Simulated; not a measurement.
Consider vertical energies of changing the electron count of CH₅ClGeOSi, SMILES Cl[SiH2][GeH]1[CH2][O]1 (the DFT code, driven from Python).

The script reads `ch5clgeosi.xyz`:
```text
10

Cl   -1.71800   -0.56690    2.06370
Si   -1.52270    0.80460    0.45270
Ge    0.15050    0.05400   -0.93230
C     1.53890   -1.11030   -0.09490
O     1.76780    0.18680    0.00190
H    -2.76940    0.90470   -0.31750
H    -1.14610    2.14110    0.97670
H     0.46790    0.72660   -2.30710
H     1.16090   -1.54460    0.92130
H     2.15330   -1.64720   -0.76150
```

`run_ip.py`
```python
import logging
import sys

import dft as az

logging.basicConfig(stream=sys.stdout, format="[%(levelname)s] %(message)s")
log = logging.getLogger("calc")
log.setLevel(logging.INFO)


def energy_of(molecule, charge=0, unpaired=0):
    calc = molecule.calculation().basis(gaussian="def2-SVPD").functional("PBE", dispersion="d4")
    if charge:
        calc = calc.charge(charge)
    if unpaired:
        calc = calc.spin("collinear", total=unpaired)
    report = calc.run(threads=1).report
    if report["published_state_doubts"]:
        print("  doubts:", report["published_state_doubts"])
    return report["free_energy_ev"]

molecule = az.Crystal.molecule_from_extxyz("ch5clgeosi.xyz")

parent = energy_of(molecule, 0, 0)
cation = energy_of(molecule, 1, 1)
log.info(f"E(N)   = {parent:.5f} eV")
log.info(f"E(N-1) = {cation:.5f} eV  (1 unpaired)")
log.info(f"vertical ionisation energy {cation - parent:.3f} eV")
anion = energy_of(molecule, -1, 1)
log.info(f"E(N+1) = {anion:.5f} eV  (1 unpaired)")
log.info(f"vertical electron affinity {parent - anion:.3f} eV" + ("" if anion < parent else " (unbound in this basis)"))
log.info(f"fundamental gap IP - EA = {cation + anion - 2 * parent:.3f} eV")
```

What does it cost to change the electron count at this fixed geometry?

At this unrelaxed geometry removing an electron costs 8.68 eV and adding one releases 0.00 eV.

What the script printed:

```console
$ python run_ip.py
[INFO] E(N)   = -80047.30201 eV
[INFO] E(N-1) = -80038.62348 eV  (1 unpaired)
[INFO] vertical ionisation energy 8.679 eV
[INFO] E(N+1) = -80047.30536 eV  (1 unpaired)
[INFO] vertical electron affinity 0.003 eV
[INFO] fundamental gap IP - EA = 8.675 eV
```

Total energies depend on the basis set; only differences at equal settings carry meaning. The geometry is a force-field or estimated start, not a minimum of this method, and the basis set is short of its limit. All parts are taken at fixed geometry, without zero-point energy. At an unrelaxed start these energies can be a whole eV from those at the minimum, and a small affinity can change sign. Timing: 68 s on 1 thread of Arm Neoverse V2, with other jobs on the host, peak memory 0.64 GiB.
